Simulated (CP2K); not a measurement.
**PM6 run of C9H12O (4-isopropylphenol)**

What is the vertical ionisation energy of C9H12O (4-isopropylphenol) at PM6? 

The calculation is run with CP2K 2026.2.

3 further runs of the same task are left out: 3 that didn't finish.

## Step 1: The molecule

C9H12O has 22 atoms, charge 0, and is taken as a singlet. As SMILES, `CC(C)c1ccc(O)cc1`. The shape is that of a GFN2-xTB optimisation. This is one conformer, not always the lowest.

Some bond lengths: C1–C2 1.530 Å, C2–C3 1.530 Å, C2–C4 1.509 Å, C4–C5 1.391 Å, C5–C6 1.379 Å, C6–C7 1.391 Å, C7–O8 1.363 Å, C7–C9 1.388 Å, C4–C10 1.387 Å, C9–C10 1.384 Å, C1–H11 1.087 Å, C1–H12 1.088 Å, C1–H13 1.088 Å, C2–H14 1.096 Å, C3–H15 1.088 Å, C3–H16 1.087 Å. Some angles: C1–C2–C3 110.7°, C1–C2–C4 110.9°, C3–C2–C4 110.9°, C2–C4–C5 121.3°, C2–C4–C10 120.6°, C5–C4–C10 118.1°, C4–C5–C6 121.3°, C5–C6–C7 120.0°, C6–C7–O8 118.5°, C6–C7–C9 119.3°.

## Step 2: Energy and gradient at PM6

The input, qs.inp:

```
&GLOBAL
    PROJECT qs
    RUN_TYPE ENERGY_FORCE
    PRINT_LEVEL MEDIUM
&END

&FORCE_EVAL
    METHOD Quickstep
    &DFT
        &QS
            METHOD PM6
            EPS_DEFAULT 1.0E-10
            &SE
                &COULOMB
                    CUTOFF [angstrom] 50
                    RC_RANGE [angstrom] 0
                &END
                &EXCHANGE
                    CUTOFF [angstrom] 50
                    RC_RANGE [angstrom] 0
                &END
            &END
        &END
        &POISSON
            PERIODIC NONE
            POISSON_SOLVER ANALYTIC
        &END
        ! SCF settings
        &SCF
            SCF_GUESS ATOMIC
            EPS_SCF 1.0E-07
            MAX_SCF 80
            ADDED_MOS 8
            &DIAGONALIZATION
                ALGORITHM STANDARD
            &END
            &MIXING
                METHOD DIRECT_P_MIXING
                ALPHA 0.4
            &END
        &END
        &PRINT
            &MOMENTS
                PERIODIC F
                REFERENCE COM
                MAX_MOMENT 1
            &END
            &MO ON
                ENERGIES T
                OCCUPATION_NUMBERS T
                NDIGITS 6
                &EACH
                    QS_SCF 0
                &END
                ADD_LAST NUMERIC
            &END
            &HIRSHFELD OFF
            &END
        &END
    &END
    ! atoms, cell and kinds
    &SUBSYS
        &CELL
            ABC 14.4 17.7 14.1
            PERIODIC NONE
        &END
        &COORD
            C     -0.651760    -1.720310    -1.748370
            C      0.117550    -1.554440    -0.436110
            C     -0.521220    -2.390120     0.675140
            C      0.196040    -0.100680    -0.038620
            C     -0.951380     0.637980     0.232250
            C     -0.879120     1.966380     0.596330
            C      0.358240     2.593850     0.698490
            O      0.393060     3.907350     1.061230
            C      1.511160     1.869370     0.430420
            C      1.423280     0.537250     0.066640
            H     -1.686990    -1.410090    -1.630690
            H     -0.639230    -2.761450    -2.063710
            H     -0.199770    -1.115310    -2.531390
            H      1.139090    -1.919590    -0.592010
            H     -0.505430    -3.445130     0.409920
            H     -1.554230    -2.092770     0.836610
            H      0.022830    -2.258820     1.608000
            H     -1.921900     0.170870     0.158760
            H     -1.768700     2.538840     0.806710
            H      1.308020     4.210550     1.091730
            H      2.479090     2.348460     0.506930
            H      2.331380    -0.012190    -0.138280
        &END
        &TOPOLOGY
            &CENTER_COORDINATES
            &END
        &END
    &END
    ! extra output
    &PRINT
        &FORCES ON
        &END
    &END
&END
```

Command:

```sh
OMP_NUM_THREADS=1 cp2k.psmp qs.inp > qs.out
```

Standard output:

```text
CP2K| version string:                                       CP2K version 2026.2
[...]
 GLOBAL| Method name                                                        CP2K
[...]
 GLOBAL| Run type                                                   ENERGY_FORCE
[...]
                             - Atoms:                                         22
[...]
                             - Spherical basis functions:                     52
[...]
 Number of electrons:                                                         54
[...]
     1 P_Mix/Diag. 0.40E+00    0.0     0.80531861       -41.2164010042 -4.12E+01
[...]
    24 DIIS/Diag.  0.10E-06    0.0     0.00000008       -57.2147781634 -5.40E-13
  *** SCF run converged in    24 steps ***
  Core-core repulsion energy [eV]:                           6574.95228533202589
  Core Hamiltonian energy [eV]:                             -2505.61101756149310
  Two-electron integral energy [eV]:                       -11252.46911728250234
  Electronic energy [eV]:                                   -8131.84557620274427
  Total energy [eV]:                                        -1556.89329087071815
  Atomic reference energy [eV]:                              1555.29435371767886
  Heat of formation [kcal/mol]:                               -36.87236961925783
[...]
 SE_DIPOLE| Moment [Debye]         -1.09710679       0.97572727       0.33504985
 SE_DIPOLE| Derivative [a.u.]       0.00000000       0.00000000       0.00000000
 ENERGY| Total FORCE_EVAL ( QS ) energy [hartree]            -57.214778163352975
 FORCES| Atomic forces [hartree/bohr]
 FORCES|   Atom     x               y               z               |f|
 FORCES|      1  1.63567552E-03  4.04834150E-04  2.09041127E-03   2.68498498E-03
 FORCES|      2 -4.11209110E-03  2.32898038E-03  8.49963766E-04   4.80165401E-03
 FORCES|      3  1.46073051E-03  1.40329659E-03 -1.73326298E-03   2.66592864E-03
 FORCES|      4 -2.54371420E-03 -8.29726027E-03 -2.16458217E-03   8.94429572E-03
 FORCES|      5 -1.19625609E-02 -4.16802428E-03 -4.65822979E-04   1.26764459E-02
 FORCES|      6 -1.50909891E-02  1.37536190E-02  4.68209274E-03   2.09480782E-02
 FORCES|      7 -1.83674741E-03 -7.72806415E-03 -2.02811577E-03   8.19816261E-03
 FORCES|      8 -9.35440625E-03  4.76979645E-03  1.85326612E-03   1.06625733E-02
 FORCES|      9  2.04880333E-02  8.39736758E-03  1.16085628E-03   2.21725704E-02
 FORCES|     10  1.20744411E-02 -6.53474338E-03 -2.51666136E-03   1.39581010E-02
 FORCES|     11 -4.84013528E-03  8.01960239E-04 -2.02736711E-03   5.30850894E-03
 FORCES|     12 -1.11517297E-03 -3.35809469E-03 -2.95267093E-03   4.60854384E-03
 FORCES|     13  3.47040109E-04  1.94679511E-03 -4.51626212E-03   4.93022024E-03
[...]
```

Wall time 1.1 s (1 thread of AMD EPYC 7R43 (Zen 3), shared host); peak memory 0.18 GiB.

## Step 3: The doublet cation at the same level

The input, calc.inp:

```
&global
  project_name calc
  run_type ENERGY_FORCE
  print_level MEDIUM
&end global

&force_eval
  method QS
  &dft
    charge 1
    multiplicity 2
    unrestricted_kohn_sham T
    &qs
      method PM6
      eps_default 1.0E-10
      &se
        &coulomb
          cutoff [angstrom] 50
          rc_range [angstrom] 0
        &end coulomb
        &exchange
          cutoff [angstrom] 50
          rc_range [angstrom] 0
        &end exchange
      &end se
    &end qs
    &poisson
      periodic NONE
      poisson_solver ANALYTIC
    &end poisson
    &scf
      scf_guess ATOMIC
      eps_scf 1.0E-07
      max_scf 150
      added_mos 8
      &diagonalization
        algorithm STANDARD
      &end diagonalization
      &mixing
        method DIRECT_P_MIXING
        alpha 0.4
      &end mixing
    &end scf
    &print
      &moments
        periodic F
        reference COM
        max_moment 1
      &end moments
      &mo ON
        energies T
        occupation_numbers T
        ndigits 6
        &each
          qs_scf 0
        &end each
        add_last NUMERIC
      &end mo
      &hirshfeld OFF
      &end hirshfeld
    &end print
  &end dft
  &subsys
    &cell
      abc [angstrom] 14.4 17.7 14.1
      periodic NONE
    &end cell
    &coord
      C     -0.651760    -1.720310    -1.748370
      C      0.117550    -1.554440    -0.436110
      C     -0.521220    -2.390120     0.675140
      C      0.196040    -0.100680    -0.038620
      C     -0.951380     0.637980     0.232250
      C     -0.879120     1.966380     0.596330
      C      0.358240     2.593850     0.698490
      O      0.393060     3.907350     1.061230
      C      1.511160     1.869370     0.430420
      C      1.423280     0.537250     0.066640
      H     -1.686990    -1.410090    -1.630690
      H     -0.639230    -2.761450    -2.063710
      H     -0.199770    -1.115310    -2.531390
      H      1.139090    -1.919590    -0.592010
      H     -0.505430    -3.445130     0.409920
      H     -1.554230    -2.092770     0.836610
      H      0.022830    -2.258820     1.608000
      H     -1.921900     0.170870     0.158760
      H     -1.768700     2.538840     0.806710
      H      1.308020     4.210550     1.091730
      H      2.479090     2.348460     0.506930
      H      2.331380    -0.012190    -0.138280
    &end coord
    &topology
      &center_coordinates
      &end center_coordinates
    &end topology
  &end subsys
  &print
    &forces ON
    &end forces
  &end print
&end force_eval
```

Command:

```sh
OMP_NUM_THREADS=1 cp2k.psmp calc.inp > calc.out
```

Standard output:

```text
CP2K| version string:                                       CP2K version 2026.2
[...]
 GLOBAL| Method name                                                        CP2K
[...]
 GLOBAL| Run type                                                   ENERGY_FORCE
[...]
                             - Atoms:                                         22
[...]
                             - Spherical basis functions:                     52
[...]
 Number of electrons:                                                         27
[...]
     1 P_Mix/Diag. 0.40E+00    0.0     0.39479657       -40.8459312648 -4.08E+01
[...]
    50 DIIS/Diag.  0.87E-07    0.0     0.00000010       -56.9050241373 -2.56E-13
  *** SCF run converged in    50 steps ***
  Core-core repulsion energy [eV]:                           6574.95228533202589
  Core Hamiltonian energy [eV]:                             -2469.85852646922058
  Two-electron integral energy [eV]:                       -11307.11642805980409
  Electronic energy [eV]:                                   -8123.41674049912217
  Total energy [eV]:                                        -1548.46445516709673
  Atomic reference energy [eV]:                              1555.29435371767886
  Heat of formation [kcal/mol]:                               157.50121469150838
[...]
 SE_DIPOLE| Moment [Debye]         -1.88060142      -2.96228795      -0.71157665
 SE_DIPOLE| Derivative [a.u.]       0.00000000       0.00000000       0.00000000
 ENERGY| Total FORCE_EVAL ( QS ) energy [hartree]            -56.905024137315650
 FORCES| Atomic forces [hartree/bohr]
 FORCES|   Atom     x               y               z               |f|
 FORCES|      1  2.72066655E-03  9.22446734E-03  6.20354699E-03   1.14445105E-02
 FORCES|      2 -3.29194945E-03  2.72846468E-04  2.81809766E-04   3.31523651E-03
 FORCES|      3  2.36835829E-03  1.11102669E-02 -8.57228647E-04   1.13921900E-02
 FORCES|      4 -1.23307859E-02 -3.83382226E-02 -9.92471929E-03   4.14773149E-02
 FORCES|      5 -2.89865469E-02  2.62540075E-02  8.94492347E-03   4.01186299E-02
 FORCES|      6 -4.11257722E-02 -1.84396007E-02 -2.72288158E-03   4.51526532E-02
 FORCES|      7  3.79787687E-03  6.03572568E-02  1.65440536E-02   6.26987083E-02
 FORCES|      8 -2.55014078E-02 -3.85431394E-02 -9.23037995E-03   4.71284978E-02
 FORCES|      9  4.11293824E-02 -3.07383004E-02 -1.08894316E-02   5.24885600E-02
 FORCES|     10  3.92322076E-02  3.01510405E-02  6.05741998E-03   4.98492096E-02
 FORCES|     11 -6.69720159E-03 -7.92374749E-04 -3.05801884E-03   7.40485287E-03
 FORCES|     12 -9.74693013E-04 -5.72669338E-03 -3.52653212E-03   6.79569513E-03
 FORCES|     13  5.17561080E-04  6.73830059E-04 -6.99932155E-03   7.05070341E-03
[...]
```

Run time: 1.4 s. Hardware: 1 thread of AMD EPYC 7R43 (Zen 3), shared host; peak memory 0.18 GiB.

## Step 4: Results

At PM6:

| quantity | value |
| --- | --- |
| singlet C9H12O: total energy | -57.21478 Eh |
| singlet C9H12O: dipole moment | 1.51 D |
| singlet C9H12O: HOMO energy | -8.90 eV |
| singlet C9H12O: LUMO energy | 0.24 eV |
| singlet C9H12O: HOMO–LUMO gap | 9.14 eV |
| singlet C9H12O: heat of formation at this unrelaxed shape | -36.9 kcal/mol |
| singlet C9H12O: largest force on an atom | 1.140 eV/Å |
| doublet cation: total energy | -56.90502 Eh |
| doublet cation: HOMO energy (highest over α and β) | -14.77 eV |
| doublet cation: LUMO energy (lowest over α and β) | -7.96 eV |
| doublet cation: heat of formation at this unrelaxed shape | 157.5 kcal/mol |
| doublet cation: largest force on an atom | 3.224 eV/Å |
| vertical ionisation energy (to the doublet cation) | 8.429 eV |

In words: Removing an electron at fixed nuclei costs 8.43 eV (813 kJ/mol). The largest force (singlet C9H12O) is 1.14 eV/Å: the shape isn't a stationary point for this species at this level.
